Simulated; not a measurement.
# NiO (R-3m): from the listed cell to zero pressure, part 2 of 4

Where does the pressure of NiO (R-3m) vanish?

DFT r²SCAN, scalar-relativistic, plane waves, PAW. The steps go on from the part before.

### Step 3. Another level, run 2

Contents of input.yaml:

```yaml
crystal:
  lattice:
    - [1.4919913262, 0.8614015938, 2.4354419918]
    - [-1.4919913262, 0.8614015938, 2.4354419918]
    - [0.0, -1.7228031877, 2.4354419918]
  atoms:
    - { symbol: Ni, position: [1.0, 0.0, 0.0], spin: 2.0 }
    - { symbol: O, position: [0.5, 0.5, 0.5] }
basis:
  ecutwfc: 500
  ecutrho_ratio: 4
kpoints:
  mp_grid: { grid: [14, 14, 14] }
hamiltonian:
  xc: r2scan
scf:
  occupations: { method: gaussian, width: 0.05 }
output:
  forces: true
  stress: true
  eigenvalues: true
  populations: true
magnetization:
  spin_polarized: true
relax:
  f_tol: 0.02
  max_steps: 40
  cell: { stress_tol: 0.2, fix: [volume] }
```

Run with:

```bash
> dft run input.yaml --threads 2 --pin off --max-ram 5120MiB --backend cpu --events-out ev --progress --plain --runs-dir out
```

Output:

```text
Warning: RAYON_NUM_THREADS=2 ignored (pool sized by the plan → 2); use --threads N
Engine: dft, x86_64-unknown-linux-gnu
Pseudopotentials: kind: paw
Pseudopotential: Ni, paw, valence charge 18, recommended cutoff 500 eV (meta_gga), Ni.paw
Pseudopotential: O, paw, valence charge 6, recommended cutoff 500 eV (meta_gga), O.paw
Functional definition: r2SCAN
  parameter k0 = 0.174
  parameter k1 = 0.065
  parameter a1 = 4.9479
  exchange = r2scan_x(k0 = k0, k1 = k1, a1 = a1)
  correlation = r2scan_c
Crystal: 2 atoms, lattice volume = 18.780 Å³
Basis set: ecut = 500 eV, 531 PW (Γ), exchange–correlation on 96×96×96 points (64 copies of the dense FFT grid, shifted against one another)
Bands: 17, of which v1, the nominal top of the filled ones, is band 12 counted from 1 (11 counted from 0)
Symmetry: 12 space group operations
Space group: R-3m (ITA 166), of the structure as read, at distance tolerance 2.7e-5 Å
Magnetic group: BNS 166.97 (UNI 1327), of the structure as read, at distance tolerance 2.7e-5 Å
k-points: 288 of 2744
Non-local potential: Ni, projectors of the file, l = 0: 3, l = 1: 2, l = 2: 3, l = 3: 1
Non-local potential: O, projectors of the file, l = 0: 2, l = 1: 2, l = 2: 1
PAW form: soft (Blöchl's): semilocal exchange-correlation on the pseudo side does not see the compensation charge
PAW frozen core: Ni, regenerated for the run's functional (the file was generated under x = pbe(κ = 0.804, μ = 0.2195149727645171), c = pbe(β = 0.06672455060314922))
PAW frozen core: O, regenerated for the run's functional (the file was generated under x = pbe(κ = 0.804, μ = 0.2195149727645171), c = pbe(β = 0.06672455060314922))
PAW one-centre angular grid: Ni, 590 points (default); XC on 160 Gauss nodes
PAW one-centre angular grid: O, 302 points (default); XC on 160 Gauss nodes
Initial density: superposition of atomic densities (chi_scale 0.1, normalization cell, long waves kept (reshape's long-wave potential 0.00 eV rms))
Starting moments: Σ|m| = 2 μB on 1 of 2 sites
Initial wavefunctions: pseudopotential atomic-orbital guess
Functional: x = r2scan, c = r2scan; τ floored in thin density (d = 2e-4 eV/Å³)
SCF iter   1: F=—  HF=-6411.667682 eV  |F-HF|=—  |Δ(HF+E_count)|=         —  Δρ=1.63e-1 (↑6.83e-2 ↓1.63e-1)  dr2=5.82e0  dr2_τ=2.05e-2  dr2_m=5.39e-1  M=1.733 μB ∫|m|=1.733 μB  β_m=1.00  ethr=3.10e-3  ⟨swp⟩=5.4  Hψ=42671  notcnv=0
Mixer restart at iter 1: flushing history
preconditioner: auto → none  [metal: Δε(μ)=0.020 eV  Ē_g=15.149 eV  σ=0.050 eV  W_gap=0.21  n_scr=8 (ndim 8)  ℏωp=34.3 eV  f_vac=0.000  D(μ)=1.66/eV (n_scr^D=14)  sad-step TF]
SCF iter   2: F=—  HF=-6412.369499 eV  |F-HF|=—  |Δ(HF+E_count)|=   7.02e-1  Δρ=6.60e-2 (↑6.60e-2 ↓5.17e-2)  dr2=8.62e-1  dr2_τ=2.00e-2  dr2_m=1.77e-1  M=1.989 μB ∫|m|=2.007 μB  β_m=1.00  ethr=3.10e-3  ⟨swp⟩=3.0  Hψ=26137  notcnv=0  defer=346  κ⁻¹=1.0e0(r=1)
SCF iter   3: F=—  HF=-6412.884537 eV  |F-HF|=—  |Δ(HF+E_count)|=   5.15e-1  Δρ=2.84e-2 (↑2.70e-2 ↓2.84e-2)  dr2=1.54e-1  dr2_τ=4.73e-3  dr2_m=2.40e-3  M=2.000 μB ∫|m|=2.031 μB  β_m=1.00  ethr=3.10e-3  ⟨swp⟩=2.0  Hψ=20147  notcnv=0  defer=356  κ⁻¹=1.3e-1(r=2)
SCF iter   4: F=—  HF=-6413.057019 eV  |F-HF|=—  |Δ(HF+E_count)|=         —  Δρ=2.49e-2 (↑1.87e-2 ↓2.49e-2)  dr2=1.72e-1  dr2_τ=4.98e-3  dr2_m=1.39e-2  M=2.000 μB ∫|m|=2.025 μB  β_m=1.00  ethr=6.42e-4  ⟨swp⟩=2.9  Hψ=18649  notcnv=0  defer=358
Mixer restart at iter 4: flushing history
SCF iter   5: F=—  HF=-6413.178394 eV  |F-HF|=—  |Δ(HF+E_count)|=   1.21e-1  Δρ=1.23e-2 (↑1.10e-2 ↓1.23e-2)  dr2=1.57e-2  dr2_τ=1.11e-3  dr2_m=1.09e-3  M=2.000 μB ∫|m|=2.026 μB  β_m=1.00  ethr=6.42e-4  ⟨swp⟩=3.0  Hψ=17678  notcnv=0  defer=358  κ⁻¹=1.0e0(r=1)
SCF iter   6: F=—  HF=-6413.277785 eV  |F-HF|=—  |Δ(HF+E_count)|=   9.94e-2  Δρ=8.84e-3 (↑8.01e-3 ↓8.84e-3)  dr2=1.09e-2  dr2_τ=2.72e-4  dr2_m=2.53e-4  M=2.000 μB ∫|m|=2.023 μB  β_m=1.00  ethr=6.55e-5  ⟨swp⟩=2.4  Hψ=20900  notcnv=0  defer=370  κ⁻¹=1.8e-2(r=2)
SCF iter   7: F=—  HF=-6413.370951 eV  |F-HF|=—  |Δ(HF+E_count)|=   9.32e-2  Δρ=5.53e-3 (↑4.79e-3 ↓5.53e-3)  dr2=5.67e-3  dr2_τ=1.16e-4  dr2_m=1.24e-4  M=2.000 μB ∫|m|=2.021 μB  β_m=1.00  ethr=4.53e-5  ⟨swp⟩=2.0  Hψ=18081  notcnv=0  defer=370  κ⁻¹=5.1e-3(r=3)
SCF iter   8: F=—  HF=-6413.430472 eV  |F-HF|=—  |Δ(HF+E_count)|=   5.95e-2  Δρ=1.58e-3 (↑1.34e-3 ↓1.58e-3)  dr2=8.56e-4  dr2_τ=1.16e-5  dr2_m=1.43e-5  M=2.000 μB ∫|m|=2.018 μB  β_m=1.00  ethr=2.36e-5  ⟨swp⟩=2.0  Hψ=19240  notcnv=0  defer=372  κ⁻¹=2.4e-4(r=4)
[... 4 lines left out ...]
SCF iter  13: F=—  HF=-6413.433959 eV  |F-HF|=—  |Δ(HF+E_count)|=   2.13e-7  Δρ=5.33e-6 (↑5.33e-6 ↓4.62e-6)  dr2=5.99e-9  dr2_τ=2.05e-10  dr2_m=1.19e-10  M=2.000 μB ∫|m|=2.017 μB  β_m=1.00  ethr=8.19e-11  ⟨swp⟩=2.2  Hψ=16847  notcnv=0  defer=373  κ⁻¹=4.6e-7(r=8)
SCF iter  14: F=-6413.433959 eV  HF=-6413.433959 eV  |F-HF|=1.03e-8  |Δ(HF+E_count)|=   3.57e-8  Δρ=4.34e-6 (↑2.63e-6 ↓4.34e-6)  dr2=3.43e-9  dr2_τ=7.02e-11  dr2_m=4.57e-10  M=2.000 μB ∫|m|=2.017 μB  ethr=2.50e-11  ⟨swp⟩=5.0  Hψ=40551  notcnv=0
SCF 1 converged in 14 iterations: F = -6413.433959 eV  dr2 = 3.43e-9
relax step   1: F+E_penalty+E_count = -6413.43395916 eV  Δ(F+E_penalty+E_count) = +0.000e0 eV  max|allowed force component| = 1.026e-28 eV/Å  Δτ_max = 0.0000 Å  P = -4.497 GPa  Ω = 18.780 Å³  fix = [volume]  reactions: volume -4.497 GPa  (14 SCF iters, dr2 threshold 1.00e-7 eV, accepted)
Initial density: handed on by an earlier stage of this run
Starting moments: Σ|m| = 2 μB on 1 of 2 sites; this step starts from the density that it was given
Initial wavefunctions: pseudopotential atomic-orbital guess (no wavefunctions were taken with the density)
iter 1 solved again at ethr=4.77e-9 eV; its pass at ethr=3.10e-3 eV (dr2=1.14e-6 eV) is discarded
SCF iter   1: F=—  HF=-6413.433959 eV  |F-HF|=—  |Δ(HF+E_count)|=         —  Δρ=2.84e-5 (↑1.97e-5 ↓2.84e-5)  dr2=1.94e-7  dr2_τ=1.51e-9  dr2_m=1.02e-8  M=2.000 μB ∫|m|=2.017 μB  β_m=1.00  ethr=4.77e-9  ⟨swp⟩=4.1  Hψ=76727  notcnv=0
preconditioner: auto → none  [insulator: Δε(μ)=0.895 eV  Ē_g=15.552 eV  σ=0.050 eV  W_gap=1.00  n_scr=8 (ndim 8)  ℏωp=34.3 eV  f_vac=0.000  D(μ)=0.00/eV (n_scr^D=0)  ε∞_Penn≈5.9]
SCF iter   2: F=—  HF=-6413.433959 eV  |F-HF|=—  |Δ(HF+E_count)|=   4.52e-7  Δρ=2.93e-5 (↑1.64e-5 ↓2.93e-5)  dr2=1.94e-7  dr2_τ=3.37e-9  dr2_m=1.50e-8  M=2.000 μB ∫|m|=2.017 μB  β_m=1.00  ethr=8.10e-10  ⟨swp⟩=2.4  Hψ=17332  notcnv=0  κ⁻¹=1.0e0(r=1)
SCF iter   3: F=—  HF=-6413.433959 eV  |F-HF|=—  |Δ(HF+E_count)|=   6.48e-8  Δρ=1.51e-5 (↑8.60e-6 ↓1.51e-5)  dr2=5.25e-8  dr2_τ=4.61e-10  dr2_m=3.77e-9  M=2.000 μB ∫|m|=2.017 μB  β_m=1.00  ethr=8.08e-10  ⟨swp⟩=2.3  Hψ=12221  notcnv=0  κ⁻¹=9.8e-4(r=2)
SCF iter   4: F=—  HF=-6413.433959 eV  |F-HF|=—  |Δ(HF+E_count)|=   2.18e-8  Δρ=5.81e-6 (↑3.17e-6 ↓5.81e-6)  dr2=7.45e-9  dr2_τ=5.68e-11  dr2_m=6.03e-10  M=2.000 μB ∫|m|=2.017 μB  β_m=1.00  ethr=2.19e-10  ⟨swp⟩=2.0  Hψ=12309  notcnv=0  κ⁻¹=1.3e-4(r=3)
SCF iter   5: F=—  HF=-6413.433959 eV  |F-HF|=—  |Δ(HF+E_count)|=   1.72e-9  Δρ=1.14e-6 (↑1.14e-6 ↓1.12e-6)  dr2=2.68e-10  dr2_τ=5.25e-12  dr2_m=6.49e-12  M=2.000 μB ∫|m|=2.017 μB  β_m=1.00  ethr=3.10e-11  ⟨swp⟩=2.3  Hψ=16281  notcnv=0  κ⁻¹=3.8e-5(r=4)
SCF iter   6: F=—  HF=-6413.433959 eV  |F-HF|=—  |Δ(HF+E_count)|=   1.09e-9  Δρ=1.27e-6 (↑1.07e-6 ↓1.27e-6)  dr2=3.80e-10  dr2_τ=4.52e-12  dr2_m=1.79e-11  M=2.000 μB ∫|m|=2.017 μB  β_m=1.00  ethr=1.12e-12  ⟨swp⟩=2.1  Hψ=13770  notcnv=0  κ⁻¹=4.4e-6(r=5)
SCF iter   7: F=-6413.433959 eV  HF=-6413.433959 eV  |F-HF|=5.18e-11  |Δ(HF+E_count)|=  4.83e-10  Δρ=5.26e-7 (↑1.34e-7 ↓5.26e-7)  dr2=6.71e-11  dr2_τ=6.23e-13  dr2_m=7.78e-12  M=2.000 μB ∫|m|=2.017 μB  ethr=1.12e-12  ⟨swp⟩=2.7  Hψ=37508  notcnv=0
SCF 2 converged in 7 iterations: F = -6413.433959 eV  dr2 = 6.71e-11
relax step   2: F+E_penalty+E_count = -6413.43395916 eV  Δ(F+E_penalty+E_count) = -1.963e-9 eV  max|allowed force component| = 8.415e-30 eV/Å  Δτ_max = 0.0000 Å  P = -4.497 GPa  Ω = 18.780 Å³  fix = [volume]  reactions: volume -4.497 GPa  stress off target by 4.43e-2 GPa on what of the cell is left free  SCF on the basis re-selected at this cell (its energy is not comparable with the rows above)  (7 SCF iters)
basis re-selected at this cell: Δ(F+E_penalty+E_count) = -1.963e-9 eV, ΔP = +0.000 GPa vs the last step (what re-selecting the basis moved, of the pressure what is left beyond the Pulay correction that the steps carried, after the strain that the cell walked since its last selection, with what the two solves' SCF thresholds leave and, on support functions, any second-order correction that the steps lacked; it is no measure of the basis error at this ecutwfc). This SCF's stress stands 4.43e-2 GPa from its target on what of the cell is left free (relax.cell.stress_tol is 2.00e-1 GPa) and its largest allowed force component is 8.41e-30 eV/Å (relax.f_tol is 2.00e-2 eV/Å): within both
SCF converged after 7 iterations
Stability not checked: this state was not tested for a lower state beside it, because the mixer in use, unlike msr1, does not test its closes by its own steps (another_mixer; see scf.mixing.algorithm and scf.lower_state_search)
Magnetization: 2.0000 μB (13.0000 up, 11.0000 down)
Absolute magnetization: 2.0153 μB (∫|ρ↑−ρ↓|, with the PAW one-centre terms)
Spin contamination: 0.0026 ħ² per cell (⟨S²⟩ above its minimum at these occupations)
Per-site moments (μB) at R_I (Å): [(1.673385257748976, 0.8702572288743828), (0.28282757791125046, 0.8702572288743828)]
Free energy (F): -6413.433959 eV
Harris-Foulkes:  -6413.433959 eV  (|F-HF|=5.18e-11)
Internal energy: -6413.433959 eV  (E = F + TS)
E sigma→0 (E₀):  -6413.433959 eV
Fermi energy:    13.817455 eV
--- Per-component energies (eV) ---
  E_band       = -374.390365
  E_kinetic    = 450.441796
  E_local      = -4052.477987  (includes V_loc(G=0)·N_el)
  E_nonlocal   = 696.443256
  E_hartree    = 1668.278696
  E_xc         = -149.514405
  E_vxc        = -217.552902  (∫ρ·V_xc dr)
  E_paw        = -1808.213053  (= ΣΔE_a)
  E_vpaw       = -602.231120  (= ΣTr[D̂ρ^β])
  E_aug_tail   = 0.001076  (compensation charges beyond the density's cutoff)
  E_vtau       = 14.427638  (kinetic-family band-sum trace: ∫τ·v_τ [+ j·A + Jᵃ·Aᵃ] dr)
  E_ewald      = -3218.061329
  E_core_change = -0.332010  (= ΣΔE_core)
  E_smearing   = -0.000000  (= −TS)
  E_closure    = -0.000000  (closes the sum)
  Σ components = -6413.433959   (vs F -6413.433959, Δ=0.00e0)
--- Forces (eV/Å), atoms counted from 1 ---
  atom   1  Ni    -0.00000000     0.00000000     0.00000000
  atom   2  O      0.00000000     0.00000000    -0.00000000
  max |Σ_I F_I| component: 1.68e-29 eV/Å
--- Stress (GPa, compression-positive) ---
       -4.518711       0.000000       0.000000
        0.000000      -4.518711      -0.000000
       -0.000000      -0.000000      -4.452277
  P = ⅓ Tr σ = -4.4966 GPa (-44.966 kbar)
--- Band table (eV; the first three rows and the last of 576) ---
  k-point 0 ↑: bands = ["-95.2988", "-54.1846", "-54.1846", "-54.1843", "-7.4318", "9.4858", "9.4858", "10.3869", "10.3869", "10.3881", "10.7121", "10.7121", "10.7150", "15.3590", "32.0004", "32.8044", "32.8044"]
  k-point 1 ↑: bands = ["-95.2986", "-54.1858", "-54.1848", "-54.1845", "-7.3773", "9.2366", "9.2373", "9.9298", "10.3550", "10.3560", "10.8173", "11.0407", "11.0426", "15.7437", "30.5101", "32.6372", "32.6466"]
  k-point 2 ↑: bands = ["-95.2983", "-54.1891", "-54.1852", "-54.1849", "-7.2212", "8.7585", "8.7599", "9.0132", "10.4137", "10.4144", "10.9310", "11.5939", "11.5953", "16.6382", "28.6336", "31.9539", "31.9614"]
  k-point 287 ↓: bands = ["-92.1561", "-51.2173", "-51.1922", "-51.1922", "-5.5774", "5.9060", "9.1719", "9.1719", "12.2011", "12.2011", "12.5521", "16.9032", "16.9032", "19.9763", "24.8351", "28.4711", "28.4711"]
--- Relaxed structure (1 steps of the walk, 1 accepted, 1 SCFs on fresh bases) ---
  F+E_penalty+E_count = -6413.43395916 eV   max|allowed force component| = 8.415e-30 eV/Å   (the final SCF, on the basis selected at the relaxed cell)
  cell:  # Å, volume = 18.7802 Å³
    - [1.4919913262200717, 0.8614015938050783, 2.4354419918058947]
    - [-1.4919913262200717, 0.8614015938050783, 2.4354419918058947]
    - [0.0, -1.7228031876601566, 2.43544199178821]
  atoms:
    - { symbol: Ni, position: [0.9999999999999999, -5.551115123125783e-17, 0.0] }
    - { symbol: O, position: [0.49999999999999994, 0.49999999999999994, 0.5000000000000001] }
--- Löwdin populations: 2 sites ---
  site symbol       q [e]    m [muB]
     0     Ni     16.8080     1.6532
     1      O      7.0794     0.3479
  spilling = 0.004691 (of n_electrons = 24.000000)
```

It took 1.7 min on 2 threads of AMD EPYC (Zen 3), shared host; peak memory 0.58 GiB.

Relaxation path:

```csv
step,energy from step 1 (meV/atom),largest force component (eV/Å),pressure (GPa),volume (Å³/atom)
1,0.0,0.000,-4.50,9.390
2,0.0,0.000,-4.50,9.390
```

Step 1 is the start. Step 2 repeats the geometry before it on a plane-wave basis chosen anew for the final cell, which leaves the energy as it was.

This gives: volume 9.390 Å³/atom, pressure -4.50 GPa, mesh gap 0.90 eV, moments in the atoms' spheres Ni 1.67; O 0.28 μB.

(Continued in part 3 of 4.)
